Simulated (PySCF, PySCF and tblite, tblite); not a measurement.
# C₅H₈O₃Se: a path driven as rotation about a bond, and NMR exchange, part 3 of 3

PySCF and tblite. Atoms count from 0. Earlier steps stand in the parts before.

### 12 Shieldings, end: PBE0/pcseg-1

What the job is given:

```
{"job": {"kind": "nmr", "xc": "PBE0", "basis": "pcseg-1", "pop": false}, "charge": 0, "multiplicity": 1}
C      0.285242    -2.410234     0.401358
C      0.745109    -1.169498     0.503016
O      0.090073    -0.003969     0.296483
C     -1.258726    -0.053498    -0.076941
C     -1.752152     1.386260    -0.243284
O     -1.074652     2.350495    -0.083747
O     -3.046455     1.479990    -0.593901
Se     2.555626    -0.783460     0.986154
C      2.474654     1.161995     1.067976
H      0.944594    -3.234157     0.603911
H     -0.725488    -2.648543     0.121356
H     -1.380993    -0.593202    -1.030187
H     -1.859772    -0.559345     0.696163
H     -3.489718     0.627397    -0.692234
H      2.174533     1.552672     0.100657
H      1.763368     1.461998     1.831535
H      3.475354     1.499314     1.325032
```

Log:

```text
coarse grid: 68552 points
cycle   1  E = -2821.2176955434  dE =  5.680e-01  |g| = 9.908e-01  |ddm| = 4.307e+00
cycle   2  E = -2820.7509792902  dE =  4.667e-01  |g| = 1.846e+00  |ddm| = 2.408e+00
cycle   3  E = -2821.4000943414  dE = -6.491e-01  |g| = 2.874e-01  |ddm| = 1.766e+00
cycle   4  E = -2821.4145560656  dE = -1.446e-02  |g| = 9.673e-02  |ddm| = 2.717e-01
cycle   5  E = -2821.4162208765  dE = -1.665e-03  |g| = 2.125e-02  |ddm| = 8.278e-02
cycle   6  E = -2821.4163232976  dE = -1.024e-04  |g| = 7.548e-03  |ddm| = 2.840e-02
cycle   7  E = -2821.4163349038  dE = -1.161e-05  |g| = 2.827e-03  |ddm| = 9.151e-03
cycle   8  E = -2821.4163364965  dE = -1.593e-06  |g| = 6.912e-04  |ddm| = 2.752e-03
final grid: 145720 points
cycle   9  E = -2821.4163860214  dE =  1.866e-07  |g| = 1.194e-03  |ddm| = 2.359e-03
cycle  10  E = -2821.4163852508  dE =  7.706e-07  |g| = 2.222e-03  |ddm| = 3.278e-03
cycle  11  E = -2821.4163863552  dE = -1.104e-06  |g| = 2.146e-04  |ddm| = 2.074e-03
cycle  12  E = -2821.4163863662  dE = -1.101e-08  |g| = 2.082e-05  |ddm| = 2.225e-04
cycle  13  E = -2821.4163863663  dE = -7.049e-11  |g| = 7.115e-06  |ddm| = 2.265e-05
converged SCF energy = -2821.4163863663

GIAO shielding tensors (ppm)
atom      isotropic    diamagn.    paramagn.     s11        s22        s33       span
  0 C      115.976     256.478    -140.502     33.388    138.921    175.620    142.232
  1 C       24.850     246.841    -221.990    -66.457     45.693     95.314    161.771
  2 O      210.052     406.029    -195.977    131.075    244.007    255.076    124.001
  3 C      127.778     250.232    -122.454    103.382    108.284    171.668     68.287
  4 C       30.880     252.508    -221.628    -68.436     78.805     82.271    150.707
  5 O      -89.585     402.755    -492.340   -406.697   -186.150    324.090    730.787
  6 O      149.258     388.766    -239.509    -12.383    210.871    249.286    261.669
  7 Se    1519.076    2997.089   -1478.013   1100.232   1264.981   2192.016   1091.784
  8 C      180.284     245.592     -65.308    162.472    184.155    194.225     31.753
  9 H       27.628      30.245      -2.617     23.871     26.691     32.323      8.452
 10 H       27.769      32.624      -4.855     24.305     24.896     34.106      9.801
 11 H       27.805      32.956      -5.152     23.672     26.941     32.801      9.128
 12 H       27.806      32.226      -4.420     23.659     26.941     32.818      9.159
 13 H       26.309      31.670      -5.361     21.506     25.574     31.846     10.340
 14 H       28.896      30.500      -1.604     23.480     26.829     36.379     12.899
 15 H       29.087      29.986      -0.899     24.017     26.562     36.682     12.664
 16 H       30.272      27.755       2.518     24.454     27.045     39.319     14.865
```

Run time: 24 s. Hardware: 1 thread of Arm Neoverse V2, shared host; peak memory 0.87 GiB.

This run: HOMO -6.00 eV, LUMO -0.08 eV; dipole 3.65 D.

### 13 Second level: PBE0/pcseg-1 + D3(BJ)

What the job is given:

```
{"job": {"smiles": "C=C(OCC(=O)O)[Se]C", "charge": 0, "mult": 1, "motion": "rotation", "what": "ester", "atoms": [4, 6], "drives": [{"terms": [["t", [3, 4, 6, 13], 0.5], ["t", [5, 4, 6, 13], 0.5]], "by": 180, "n": 12}], "study": "path", "level": {"kind": "nmr", "xc": "PBE0", "basis": "pcseg-1", "wide": true}, "fields": [80, 270, 500], "first": 3, "seed": 561, "kind": "pathvar"}, "charge": 0, "multiplicity": 1}
C      0.375110    -2.477017     0.519806
C      0.797971    -1.219590     0.527920
O      0.101996    -0.088829     0.272118
C     -1.254011    -0.207385    -0.061101
C     -1.808123     1.182272    -0.318652
O     -1.194329     2.206133    -0.266022
O     -3.109305     1.113716    -0.623189
Se     2.615845    -0.752820     0.906082
C      2.445966     1.185059     1.032923
H      1.066045    -3.266980     0.750690
H     -0.636342    -2.759175     0.288782
H     -1.392747    -0.812497    -0.968490
H     -1.829251    -0.670812     0.753038
H     -3.465802     2.001195    -0.791517
H      2.038813     1.572923     0.104464
H      1.793846     1.434856     1.864717
H      3.447319     1.570982     1.205603
```

Log:

```text
stationary points (kcal/mol above the start)
  n  kind          group   xTB      DFT    lowest mode
  0  minimum      C1       0.00     0.00      18.0
  1  saddle       C1      13.22    12.88    -573.2
  2  minimum      C1       6.94     6.98      10.9

GFN2-xTB energies: T/K, barrier G, reaction G (kcal/mol), k forward, k back (1/s)
 150.00    12.12     6.62   6.85e-06   2.99e+04
 200.00    12.14     6.60      0.227   3.66e+06
 250.00    12.16     6.57        122   6.78e+07
 298.15    12.19     6.54   7.25e+03   4.54e+08
 350.00    12.22     6.51   1.71e+05   1.98e+09
 400.00    12.26     6.47   1.67e+06   5.75e+09
 500.00    12.35     6.40   4.15e+07   2.59e+10

PBE/pcSseg-1 + D3(BJ) energies: T/K, barrier G, reaction G (kcal/mol), k forward, k back (1/s)
 150.00    11.70     5.89   2.78e-05   1.06e+04
 200.00    11.72     5.87       0.65   1.68e+06
 250.00    11.74     5.84        283   3.64e+07
 298.15    11.77     5.82   1.47e+04   2.69e+08
 350.00    11.80     5.78   3.11e+05   1.27e+09
 400.00    11.84     5.75   2.83e+06    3.9e+09
 500.00    11.94     5.67   6.32e+07    1.9e+10

PBE0/pcseg-1 + D3(BJ) energies: T/K, barrier G, reaction G (kcal/mol), k forward, k back (1/s)
 150.00    11.78     6.65   2.17e-05   1.08e+05
 200.00    11.79     6.64      0.539   9.59e+06
 250.00    11.82     6.61        244   1.46e+08
 298.15    11.84     6.58    1.3e+04   8.65e+08
 350.00    11.88     6.55    2.8e+05   3.43e+09
 400.00    11.92     6.51   2.57e+06   9.31e+09
 500.00    12.01     6.43   5.86e+07   3.81e+10
```

Run time: 3.8 min. Hardware: 1 thread of Arm Neoverse V2, shared host; peak memory 0.88 GiB. This counts the runs that the step sums up.

Barriers by level (kcal/mol; entropies in cal/(mol K)). Zero-point and thermal terms come from xTB in every row. ΔG‡ leaves symmetry out; the rate counts one path; effective ΔG‡, where given, is the barrier that would give that rate by Eyring's equation alone:

```
                level    ΔE‡  with zero-point    ΔH‡   ΔS‡  ΔG‡ (298 K)  ΔE of reaction  k at 298 K (1/s)  effective ΔG‡
             GFN2-xTB  13.22            12.08  11.99  -0.7        12.19            6.94           7.2e+03          12.19
PBE/pcSseg-1 + D3(BJ)  12.81            11.67  11.57  -0.7        11.77            6.21           1.5e+04          11.77
PBE0/pcseg-1 + D3(BJ)  12.88            11.74  11.65  -0.7        11.84            6.98           1.3e+04          11.84
```

### 14 Results

What follows sums up all 3 parts.

```
                       quantity                               value
barrier (PBE/pcSseg-1 + D3(BJ))  ΔE‡ 12.8, ΔG‡(298 K) 11.8 kcal/mol
             barrier (GFN2-xTB)                   ΔE‡ 13.2 kcal/mol
                  rate at 298 K                         1.5e+04 s⁻¹
                end of the path         6.2 kcal/mol from the start
```

**Reading.** The barrier is 12.8 kcal/mol at the DFT level (xTB: 13.2); with thermal terms and the count of paths the DFT value gives a rate of 1.5e+04 s⁻¹ at 298 K. An error of 1.4 kcal/mol changes that rate tenfold.
